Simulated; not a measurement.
# F6HOW with multiplicity 2: two geometries relaxed, part 2 of 2

Aim: relax the geometries before and after the reaction (atom abstraction by a radical), and see whether they are two minima and how far apart in energy. Meant to form: F2–F9; to break: W1–F2. The start is a guess near the saddle point, from which both ends are pulled out.

UKS PBE/def2-SVP. Earlier steps stand in the parts before.

## Step 5: A restrained relaxation towards end B

Springs on the bonds that form and break draw the guess towards this end; the thresholds are loose.

The input, input.yaml:

```yaml
crystal:
  periodic: [false, false, false]
  atoms:
    - { symbol: W, position_ang: [0.0, 0.0, 0.0] }
    - { symbol: F, position_ang: [0.0, 0.0, 2.1] }
    - { symbol: O, position_ang: [1.94, 0.0, 0.0] }
    - { symbol: H, position_ang: [2.2771, -0.9519, -0.0197] }
    - { symbol: F, position_ang: [0.0, 1.85, 0.0] }
    - { symbol: F, position_ang: [-1.85, 0.0, 0.0] }
    - { symbol: F, position_ang: [0.0, -1.85, 0.0] }
    - { symbol: F, position_ang: [0.0, 0.0, -1.85] }
    - { symbol: F, position_ang: [0.0, 0.0, 3.54] }
magnetization:
  spin_polarized: true
  initial_magnetization: 1
basis:
  gaussian: { orbitals: def2-SVP }
hamiltonian:
  xc: pbe
relax:
  f_tol: 0.15
  max_steps: 25
  restrain:
    - { distance: [1, 8], at: 1.14, k: 30.0 }
    - { distance: [0, 1], at: 3.05, k: 30.0 }
output:
  orbitals: {}
```

On the command line:

```console
$ dft run input.yaml --threads 4 --pin off --max-ram 5120MiB --backend cpu --events-out ev --progress --plain --runs-dir out
```

Output:

```text
Warning: RAYON_NUM_THREADS=4 ignored (pool sized by the plan → 4); use --threads N
The last accepted step is kept in <dir> (removed where the run ends without a failure and the disk answers)
Engine: dft, aarch64-unknown-linux-gnu
Functional definition: PBE
  parameter kappa = 0.804
  parameter beta = 0.06672455060314922
  exchange = pbe_x(kappa = kappa, mu = beta*pi^2/3)
  correlation = pbe_c(beta = beta)
1396 factors; their error is unknown
mean field evaluation 1: about -20143.6193 eV, gradient 7.0e1 eV
mean field evaluation 2: about -19634.8417 eV, gradient 2.7e2 eV
mean field evaluation 4: about -20145.0256 eV, gradient 6.2e1 eV
mean field evaluation 8: about -20161.5055 eV, gradient 4.3e0 eV
mean field evaluation 16: about -20161.5062 eV, gradient 1.1e-1 eV
mean field evaluation 32: about -20161.5062 eV, gradient 1.0e-4 eV
mean field evaluation 64: about -20129.5036 eV, gradient 6.3e1 eV
mean field evaluation 96: about -20148.5869 eV, gradient 2.7e1 eV
mean field -20161.50622243 eV, -740.9216877145 hartree, gradient 5.0e-6 eV, S^2 0.753896; 10 other end points of the search recorded, 0 dependent functions left out
[... from here on, the SCF cycles and remarks between the steps are left out, and one step in 2 is shown ...]
relax step   1: F+E_penalty+E_count = -20161.50622243 eV  Δ(F+E_penalty+E_count) = +0.000e0 eV  max|allowed force component| = 1.311e1 eV/Å  E_restraint = 14.88750000 eV  max|allowed force component, restraints' pulls added| = 2.663e1 eV/Å  Δτ_max = 0.0000 Å  (320 SCF iters, accepted)
relax step   2: F+E_penalty+E_count = -20160.87161146 eV  Δ(F+E_penalty+E_count) = +6.346e-1 eV  max|allowed force component| = 6.813e0 eV/Å  E_restraint = 5.87557755 eV  max|allowed force component, restraints' pulls added| = 1.828e1 eV/Å  Δτ_max = 0.1967 Å  (86 SCF iters, accepted)
relax step   4: F+E_penalty+E_count = -20160.47653320 eV  Δ(F+E_penalty+E_count) = -4.390e-1 eV  max|allowed force component| = 5.393e0 eV/Å  E_restraint = 0.37802766 eV  max|allowed force component, restraints' pulls added| = 8.005e-1 eV/Å  Δτ_max = 0.1948 Å  (61 SCF iters, accepted)
relax step   6: F+E_penalty+E_count = -20160.80037158 eV  Δ(F+E_penalty+E_count) = +9.038e-2 eV  max|allowed force component| = 3.790e0 eV/Å  E_restraint = 0.51604119 eV  max|allowed force component, restraints' pulls added| = 1.736e0 eV/Å  Δτ_max = 0.1926 Å  (42 SCF iters, accepted)
relax step   8: F+E_penalty+E_count = -20160.83297998 eV  Δ(F+E_penalty+E_count) = -5.814e-2 eV  max|allowed force component| = 4.301e0 eV/Å  E_restraint = 0.45731262 eV  max|allowed force component, restraints' pulls added| = 9.265e-1 eV/Å  Δτ_max = 0.1840 Å  (41 SCF iters, accepted)
relax step  10: F+E_penalty+E_count = -20161.02458497 eV  Δ(F+E_penalty+E_count) = -1.344e-1 eV  max|allowed force component| = 3.049e0 eV/Å  E_restraint = 0.55162078 eV  max|allowed force component, restraints' pulls added| = 1.887e0 eV/Å  Δτ_max = 0.1927 Å  (50 SCF iters, accepted)
relax step  12: F+E_penalty+E_count = -20160.96565735 eV  Δ(F+E_penalty+E_count) = -2.989e-2 eV  max|allowed force component| = 3.532e0 eV/Å  E_restraint = 0.41735846 eV  max|allowed force component, restraints' pulls added| = 5.185e-1 eV/Å  Δτ_max = 0.2000 Å  (50 SCF iters, accepted)
relax step  14: F+E_penalty+E_count = -20161.09857970 eV  Δ(F+E_penalty+E_count) = -9.986e-2 eV  max|allowed force component| = 3.076e0 eV/Å  E_restraint = 0.55029766 eV  max|allowed force component, restraints' pulls added| = 1.938e0 eV/Å  Δτ_max = 0.1273 Å  (45 SCF iters, rejected (line search))
relax step  16: F+E_penalty+E_count = -20161.00206350 eV  Δ(F+E_penalty+E_count) = -4.950e-3 eV  max|allowed force component| = 4.053e0 eV/Å  E_restraint = 0.42071938 eV  max|allowed force component, restraints' pulls added| = 1.153e-1 eV/Å  Δτ_max = 0.1000 Å  (44 SCF iters, accepted)
relax step  18: F+E_penalty+E_count = -20161.01449944 eV  Δ(F+E_penalty+E_count) = -1.244e-2 eV  max|allowed force component| = 3.996e0 eV/Å  E_restraint = 0.43069014 eV  max|allowed force component, restraints' pulls added| = 2.154e-1 eV/Å  Δτ_max = 0.0704 Å  (38 SCF iters, accepted)
relax step  20: F+E_penalty+E_count = -20161.01938944 eV  Δ(F+E_penalty+E_count) = -2.032e-3 eV  max|allowed force component| = 4.005e0 eV/Å  E_restraint = 0.43220410 eV  max|allowed force component, restraints' pulls added| = 2.362e-1 eV/Å  Δτ_max = 0.0743 Å  (38 SCF iters, accepted)
relax step  22: F+E_penalty+E_count = -20161.01522438 eV  Δ(F+E_penalty+E_count) = -9.619e-3 eV  max|allowed force component| = 4.084e0 eV/Å  E_restraint = 0.42329318 eV  max|allowed force component, restraints' pulls added| = 1.529e-1 eV/Å  Δτ_max = 0.0466 Å  (39 SCF iters, accepted)
relax step  24: F+E_penalty+E_count = -20161.03243087 eV  Δ(F+E_penalty+E_count) = -2.900e-3 eV  max|allowed force component| = 3.898e0 eV/Å  E_restraint = 0.43607461 eV  max|allowed force component, restraints' pulls added| = 2.932e-1 eV/Å  Δτ_max = 0.0967 Å  (38 SCF iters, accepted)
relax step  25: F+E_penalty+E_count = -20161.03073186 eV  Δ(F+E_penalty+E_count) = +1.699e-3 eV  max|allowed force component| = 3.921e0 eV/Å  E_restraint = 0.43223386 eV  max|allowed force component, restraints' pulls added| = 2.439e-1 eV/Å  Δτ_max = 0.0790 Å  (37 SCF iters, accepted)
  distance F 1 - F 8 = 1.3097 Å
  distance W 0 - F 1 = 3.0540 Å
[...]
this run last wrote the structure of step 25 to <dir>
Error: geometry relaxation did not converge after 25 steps: max|allowed force component| = 3.92e0 eV/Å without the restraints, 2.44e-1 eV/Å with the forces of `relax.restrain` added, the figure compared with `relax.f_tol` (threshold 1.5e-1). Raise `relax.max_steps` over both its present limit and 25, loosen `relax.f_tol`, or start from a geometry closer to equilibrium; or lower a very stiff `relax.restrain[].k`, which can take fewer steps but ends farther from `at`. Where this run's directory can be resumed (`checkpoint.write`), a resume goes on for up to `relax.max_steps` more
```

Wall time 1.8 min (4 threads of Arm Neoverse V2, shared host); peak memory 0.39 GiB.

Relaxation path:

```
step  energy from step 1 (eV)  largest force component (eV/Å)
   1                   0.0000                         13.1092
   2                   0.6346                          6.8134
   3                   1.4687                          7.0955
   4                   1.0297                          5.3928
   5                   0.6155                          2.2253
   6                   0.7058                          3.7897
   7                   0.7314                          4.6276
   8                   0.6732                          4.3007
   9                   0.6161                          4.3304
  10                   0.4816                          3.0489
  11                   0.5705                          3.7623
  12                   0.5406                          3.5323
  13                   0.5075                          3.8332
 14x                   0.4076                          3.0765
  15                   0.5091                          3.9411
  16                   0.5042                          4.0532
 17x                   0.4597                          3.6895
  18                   0.4917                          3.9959
  19                   0.4889                          4.0258
  20                   0.4868                          4.0051
  21                   0.5006                          4.1875
  22                   0.4910                          4.0844
  23                   0.4767                          3.9506
  24                   0.4738                          3.8977
  25                   0.4755                          3.9215
```

Step 1 is the start. 2 steps were tried and not accepted (marked x). Energies and forces in the table leave out the springs, which the log lists apart; the run stops on the force with the springs' pull added. After 25 steps the program gave up without meeting its thresholds.

At the last step: Bond lengths: W1–O3 1.878 Å, O3–H4 0.990 Å, W1–F5 1.902 Å, W1–F6 1.861 Å, W1–F7 1.924 Å, W1–F8 1.855 Å, F2–F9 1.310 Å. Angles: W1–O3–H4 112.1°, O3–W1–F5 99.8°, O3–W1–F6 118.8°, O3–W1–F7 82.4°, O3–W1–F8 107.9°, F5–W1–F6 89.3°, F5–W1–F7 177.6°, F5–W1–F8 89.0°, F6–W1–F7 88.6°, F6–W1–F8 132.8°, F7–W1–F8 91.3°.

Pairs that crossed the distance rule for bonds on the way: came closer F2–F9; moved apart W1–F2.

## Step 6: Relaxing end B

It starts where the restrained run ended.

The input, input.yaml:

```yaml
crystal:
  periodic: [false, false, false]
  atoms:
    - { symbol: W, position_ang: [-0.032908, -0.032077, -0.421026] }
    - { symbol: F, position_ang: [-0.359169, 0.237603, 2.603538] }
    - { symbol: O, position_ang: [1.566699, -0.365053, 0.504336] }
    - { symbol: H, position_ang: [1.876814, -1.298057, 0.388924] }
    - { symbol: F, position_ang: [-0.256554, 1.815626, -0.029391] }
    - { symbol: F, position_ang: [-1.651074, -0.385929, 0.427871] }
    - { symbol: F, position_ang: [0.111823, -1.907066, -0.826599] }
    - { symbol: F, position_ang: [0.402413, 0.422351, -2.16633] }
    - { symbol: F, position_ang: [0.709057, 0.560702, 3.288975] }
magnetization:
  spin_polarized: true
  initial_magnetization: 1
basis:
  gaussian: { orbitals: def2-SVP }
hamiltonian:
  xc: pbe
relax:
  f_tol: 0.03
  max_steps: 50
```

On the command line:

```console
$ dft run input.yaml --threads 4 --pin off --max-ram 5120MiB --backend cpu --events-out ev --progress --plain --runs-dir out
```

Output, cut to the lines that bear on the results:

```text
Warning: RAYON_NUM_THREADS=4 ignored (pool sized by the plan → 4); use --threads N
[...]
[... 1 set-up line as earlier in the session ...]
[...]
1396 factors; their error is unknown
[...]
mean field -20161.03072576 eV, -740.9042135341 hartree, gradient 1.9e-5 eV, S^2 0.752312; 5 other end points of the search recorded, 0 dependent functions left out
[...]
reference -20161.03079573 eV, -740.9042161057 hartree; 39, 38 occupied and 96, 97 virtual orbitals, 1396 factors
relax step   1: F+E_penalty+E_count = -20161.03072576 eV  Δ(F+E_penalty+E_count) = +0.000e0 eV  max|allowed force component| = 3.921e0 eV/Å  Δτ_max = 0.0000 Å  (123 SCF iters, accepted)
[...]
relax step   9: F+E_penalty+E_count = -20161.58522671 eV  Δ(F+E_penalty+E_count) = -8.852e-2 eV  max|allowed force component| = 1.673e0 eV/Å  Δτ_max = 0.2000 Å  (50 SCF iters, accepted)
[...]
Total energy: -20164.88169166 eV, -741.0457339209 hartree
Atom 0 at    -0.076079    -0.060461    -0.167536 Å, force    -0.012645    -0.000612     0.002989 eV/Å
Atom 1 at    -0.312850    -0.045507     1.825479 Å, force     0.000528     0.001269    -0.001160 eV/Å
Atom 2 at     1.645632    -0.273432     0.377951 Å, force     0.003737     0.000666    -0.003187 eV/Å
Atom 3 at     1.839931    -0.303730     1.412829 Å, force     0.004666    -0.002043    -0.000878 eV/Å
Atom 4 at     0.024377     1.803324    -0.238566 Å, force    -0.000587    -0.000736     0.000858 eV/Å
Atom 5 at    -1.927546     0.164020     0.057911 Å, force     0.005645    -0.000874    -0.001650 eV/Å
Atom 6 at    -0.425993    -1.892850    -0.261401 Å, force    -0.000361     0.001730    -0.001063 eV/Å
Atom 7 at     0.149655    -0.076706    -2.006966 Å, force     0.001825    -0.000519     0.002045 eV/Å
Atom 8 at     1.449973    -0.266559     2.770596 Å, force    -0.002809     0.001118     0.002045 eV/Å
Dipole moment:     0.260281    -0.030623    -0.094349 e Å
```

Wall time 2.2 min (4 threads of Arm Neoverse V2, shared host); peak memory 0.27 GiB.

Relaxation path, one in 2:

```
step  energy from step 1 (eV)  largest force component (eV/Å)
   1                   0.0000                          3.9214
   3                  -0.2913                          0.4349
   5                  -0.3915                          0.6309
   7                  -0.4365                          0.8186
   9                  -0.5545                          1.6735
  11                  -1.6081                          4.6824
 13x                  -1.9444                         10.0523
  15                  -3.0162                          0.4274
  17                  -3.3134                          1.2144
  19                  -3.4991                          0.3259
  21                  -3.5837                          0.9246
  23                  -3.7092                          0.9502
  25                  -3.8217                          0.3304
  27                  -3.8437                          0.1068
  29                  -3.8498                          0.0361
  31                  -3.8508                          0.0405
  33                  -3.8509                          0.0126
```

Step 1 is the start. 3 steps were tried and not accepted (marked x).

After: Bond lengths: W1–F2 2.007 Å, W1–O3 1.819 Å, O3–H4 1.053 Å, W1–F5 1.868 Å, W1–F6 1.879 Å, W1–F7 1.868 Å, W1–F8 1.853 Å. Angles (14 of 16 angles, heavy atoms first): F2–W1–O3 79.3°, F2–W1–F5 92.1°, F2–W1–F6 76.3°, F2–W1–F7 92.0°, F2–W1–F8 179.8°, O3–W1–F5 94.4°, O3–W1–F6 155.7°, O3–W1–F7 94.4°, O3–W1–F8 100.4°, F5–W1–F6 86.5°, F5–W1–F7 170.8°, F5–W1–F8 88.0°, F6–W1–F7 86.5°, F6–W1–F8 103.9°.

Pairs that crossed the distance rule for bonds on the way: came closer W1–F2; moved apart F2–F9.

## Step 7: Summary of results

The summary covers parts 1 to 2.

| quantity | value |
| --- | --- |
| end A | 20 moves, 0.500 eV lower |
| end B | 29 moves, 3.851 eV lower |
| largest difference between the ends | 0.04 Å |
| end B relative to end A | -0.000 eV |

What this shows: The two relaxations end at one structure, within 0.04 Å: no second minimum was found from this start, which doesn't rule one out.
